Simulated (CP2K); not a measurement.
# GFN0-xTB run of CH5AlFN (SMILES C[NH][AlH][F])

What is the energy change on altering one bond length of CH5AlFN at GFN0-xTB? 

Program for the calculation: CP2K 2026.2.

2 further runs of the same task are left out: 2 set aside as unsound or not needed.

### 1 The structure to begin with

The species is CH5AlFN (9 atoms), meant as a singlet with charge 0. SMILES: `C[NH][AlH][F]`. Geometry: relaxed at PBE0-D4/def2-TZVP. This is one conformer, not always the lowest.

Bond lengths: C1–N2 1.448 Å, N2–Al3 1.758 Å, Al3–F4 1.652 Å, C1–H5 1.096 Å, C1–H6 1.093 Å, C1–H7 1.096 Å, N2–H8 1.009 Å, Al3–H9 1.571 Å. Some angles: C1–N2–Al3 127.2°, N2–Al3–F4 117.9°, C1–N2–H8 112.3°, Al3–N2–H8 120.5°, N2–C1–H5 112.3°, N2–C1–H6 110.0°, N2–C1–H7 112.3°, N2–Al3–H9 122.1°, F4–Al3–H9 120.1°, H5–C1–H6 107.1°.

### 2 Energy and forces at GFN0-xTB

Input file job.inp:

```
&GLOBAL
  PROJECT job
  RUN_TYPE ENERGY_FORCE
  PRINT_LEVEL MEDIUM
&END GLOBAL
&FORCE_EVAL
  METHOD QUICKSTEP
  &DFT
    &QS
      METHOD XTB
      EPS_DEFAULT 1.0E-10
      &XTB
        GFN_TYPE 0
        CHECK_ATOMIC_CHARGES F
      &END XTB
    &END QS
    &POISSON
      PERIODIC NONE
      POISSON_SOLVER ANALYTIC
    &END POISSON
    &SCF
      SCF_GUESS ATOMIC
      EPS_SCF 1.0E-07
      MAX_SCF 150
      ADDED_MOS 2
      &DIAGONALIZATION
        ALGORITHM STANDARD
      &END DIAGONALIZATION
      &MIXING
        METHOD DIRECT_P_MIXING
        ALPHA 0.4
      &END MIXING
      &SMEAR ON
        METHOD FERMI_DIRAC
        ELECTRONIC_TEMPERATURE [K] 300
      &END SMEAR
    &END SCF
    &PRINT
      &MOMENTS
        PERIODIC F
        REFERENCE COM
        MAX_MOMENT 1
      &END MOMENTS
      &MO ON
        ENERGIES T
        OCCUPATION_NUMBERS T
        NDIGITS 6
        &EACH
          QS_SCF 0
        &END EACH
        ADD_LAST NUMERIC
      &END MO
      &HIRSHFELD OFF
      &END HIRSHFELD
    &END PRINT
  &END DFT
  &SUBSYS
    &CELL
      ABC 12.7 13.9 14.1
      PERIODIC NONE
    &END CELL
    &COORD
      C      6.058700     8.164750     5.891550
      N      6.547700     6.887850     6.368350
      Al     7.207500     6.528550     7.957850
      F      7.700300     4.980750     8.256950
      H      4.999700     8.126750     5.611250
      H      6.155800     8.919250     6.676850
      H      6.621900     8.528650     5.024550
      H      6.476200     6.164350     5.668850
      H      7.335500     7.625050     9.075450
    &END COORD
  &END SUBSYS
  &PRINT
    &FORCES ON
    &END FORCES
  &END PRINT
&END FORCE_EVAL
```

Command:

```bash
$ OMP_NUM_THREADS=1 cp2k.psmp -i job.inp > job.out 2>&1
```

Log:

```text
CP2K| version string:                                       CP2K version 2026.2
[...]
 GLOBAL| Method name                                                        CP2K
[...]
 GLOBAL| Run type                                                   ENERGY_FORCE
[...]
                             - Atoms:                                          9
[...]
                             - Spherical basis functions:                     31
[...]
 Number of electrons:                                                         24
[...]
  Fermi energy:                                                -0.27994478324236
[...]
 TB_DIPOLE| Moment [Debye]         -0.21810884       1.24119323       0.25407488
 TB_DIPOLE| Derivative [a.u.]       0.00000000       0.00000000       0.00000000
[...]
 ENERGY| Total FORCE_EVAL ( QS ) energy [hartree]            -13.110236836195506
 FORCES| Atomic forces [hartree/bohr]
 FORCES|   Atom     x               y               z               |f|
 FORCES|      1 -3.95169124E-03  4.84035928E-03 -7.56688717E-03   9.81339509E-03
 FORCES|      2  1.36395320E-04  2.53168076E-03  2.16239872E-03   3.33226340E-03
 FORCES|      3  2.71226324E-03  1.07469703E-02  1.49940737E-02   1.86460717E-02
 FORCES|      4  1.48543144E-03 -5.28908583E-03  4.69719087E-04   5.51376201E-03
 FORCES|      5  9.92032703E-04 -1.95586461E-03 -9.35061677E-05   2.19505778E-03
 FORCES|      6  1.40008729E-03 -1.52633691E-03  2.84735903E-03   3.52099450E-03
 FORCES|      7  1.10464021E-04 -2.15083101E-03  2.01467634E-04   2.16306854E-03
 FORCES|      8 -2.14572177E-03  1.82662778E-05 -5.94344245E-03   6.31893691E-03
 FORCES|      9 -7.39261000E-04 -7.21515824E-03 -7.07118241E-03   1.01294934E-02
 FORCES| Sum     3.19839641E-17 -2.13370988E-16 -9.54097912E-18
 FORCES| Total atomic force                                       2.15965698E-16
[...]
```

It took 0.42 s on 1 thread of Arm Neoverse N1, shared host; peak memory 0.14 GiB.

### 3 The distorted shape at the same level

Input file molecule.inp:

```
&GLOBAL
  PROJECT molecule
  RUN_TYPE ENERGY_FORCE
  PRINT_LEVEL MEDIUM
&END GLOBAL

&FORCE_EVAL
  METHOD QS
  &DFT
    &QS
      METHOD XTB
      EPS_DEFAULT 1.0E-10
      &XTB
        GFN_TYPE 0
        CHECK_ATOMIC_CHARGES F
      &END XTB
    &END QS
    &POISSON
      PERIODIC NONE
      POISSON_SOLVER ANALYTIC
    &END POISSON
    &SCF
      SCF_GUESS ATOMIC
      EPS_SCF 1.0E-07
      MAX_SCF 150
      ADDED_MOS 2
      &DIAGONALIZATION
        ALGORITHM STANDARD
      &END DIAGONALIZATION
      &MIXING
        METHOD DIRECT_P_MIXING
        ALPHA 0.4
      &END MIXING
      &SMEAR ON
        METHOD FERMI_DIRAC
        ELECTRONIC_TEMPERATURE [K] 300
      &END SMEAR
    &END SCF
    # extra output
    &PRINT
      &MOMENTS
        PERIODIC F
        REFERENCE COM
        MAX_MOMENT 1
      &END MOMENTS
      &MO ON
        ENERGIES T
        OCCUPATION_NUMBERS T
        NDIGITS 6
        &EACH
          QS_SCF 0
        &END EACH
        ADD_LAST NUMERIC
      &END MO
      &HIRSHFELD OFF
      &END HIRSHFELD
    &END PRINT
  &END DFT
  &SUBSYS
    &CELL
      ABC 12.9 14.1 14.6
      PERIODIC NONE
    &END CELL
    &COORD
      C      6.043244     8.327623     5.863408
      N      6.532244     7.050723     6.340208
      Al     7.422956     6.565677     8.485992
      F      7.915757     5.017877     8.785092
      H      4.984244     8.289623     5.583108
      H      6.140344     9.082123     6.648708
      H      6.606444     8.691523     4.996408
      H      6.460744     6.327223     5.640708
      H      7.550956     7.662177     9.603592
    &END COORD
  &END SUBSYS
  &PRINT
    &FORCES ON
    &END FORCES
  &END PRINT
&END FORCE_EVAL
```

Command:

```bash
$ OMP_NUM_THREADS=1 cp2k.psmp -i molecule.inp > molecule.out 2>&1
```

Log:

```text
CP2K| version string:                                       CP2K version 2026.2
[...]
 GLOBAL| Method name                                                        CP2K
[...]
 GLOBAL| Run type                                                   ENERGY_FORCE
[...]
                             - Atoms:                                          9
[...]
                             - Spherical basis functions:                     31
[...]
 Number of electrons:                                                         24
[...]
  Fermi energy:                                                -0.32708689385650
[...]
 TB_DIPOLE| Moment [Debye]          1.40022937       0.11322261       3.98154803
 TB_DIPOLE| Derivative [a.u.]       0.00000000       0.00000000       0.00000000
[...]
 ENERGY| Total FORCE_EVAL ( QS ) energy [hartree]            -13.081654130124347
 FORCES| Atomic forces [hartree/bohr]
 FORCES|   Atom     x               y               z               |f|
 FORCES|      1  1.52657577E-04  7.08245972E-04  9.82878079E-04   1.22105119E-03
 FORCES|      2  6.83513967E-03  8.75937602E-04  1.96497693E-02   2.08230602E-02
 FORCES|      3 -5.46670708E-03  1.15430620E-02 -7.22773913E-03   1.46754005E-02
 FORCES|      4 -8.65419717E-04  3.10193188E-04 -2.19638012E-03   2.38102011E-03
 FORCES|      5 -1.23220256E-04 -2.00859170E-03 -5.01406680E-04   2.07389308E-03
 FORCES|      6  1.18795727E-03 -1.82059927E-03  2.05220595E-03   2.98954402E-03
 FORCES|      7  6.34802041E-04 -1.80048180E-03 -8.01191720E-04   2.07041457E-03
 FORCES|      8 -9.26596994E-05 -4.51136151E-04 -5.46290537E-04   7.14522916E-04
 FORCES|      9 -2.26254981E-03 -7.35662981E-03 -1.14118452E-02   1.37647864E-02
 FORCES| Sum    -2.16840434E-18 -6.93889390E-17 -1.57859836E-16
 FORCES| Total atomic force                                       1.72450731E-16
[...]
```

Run time: 0.42 s. Hardware: 1 thread of Arm Neoverse N1, shared host; peak memory 0.14 GiB.

### 4 Outcome

At GFN0-xTB:

```
                                                          quantity         value
                                         first shape: total energy  -13.11024 Eh
            first shape: dipole moment (from atomic charges alone)        1.29 D
                                          first shape: HOMO energy     -11.72 eV
                                          first shape: LUMO energy      -6.72 eV
                                        first shape: HOMO–LUMO gap       5.00 eV
                                    first shape: dispersion energy  -4.42 kJ/mol
                             first shape: largest force on an atom    0.959 eV/Å
                                     distorted shape: total energy  -13.08165 Eh
        distorted shape: dipole moment (from atomic charges alone)        4.22 D
                                      distorted shape: HOMO energy     -11.53 eV
                                      distorted shape: LUMO energy      -8.00 eV
                                    distorted shape: HOMO–LUMO gap       3.53 eV
                                distorted shape: dispersion energy  -4.11 kJ/mol
                         distorted shape: largest force on an atom    1.071 eV/Å
energy change with the N2–Al3 bond stretched from 1.758 to 2.373 Å      0.778 eV
```

What this shows: With the N2–Al3 bond stretched from 1.758 to 2.373 Å the energy rises by 0.78 eV (75.0 kJ/mol). The first shape isn't relaxed at this level, so the change isn't measured from a minimum. The largest force (first shape) is 0.96 eV/Å: the shape isn't a stationary point for this species at this level. The dipole (first shape) comes from point charges on the atoms alone, without atomic dipoles, so it is partial. The dipole (distorted shape) comes from point charges on the atoms alone, without atomic dipoles, so it is partial.
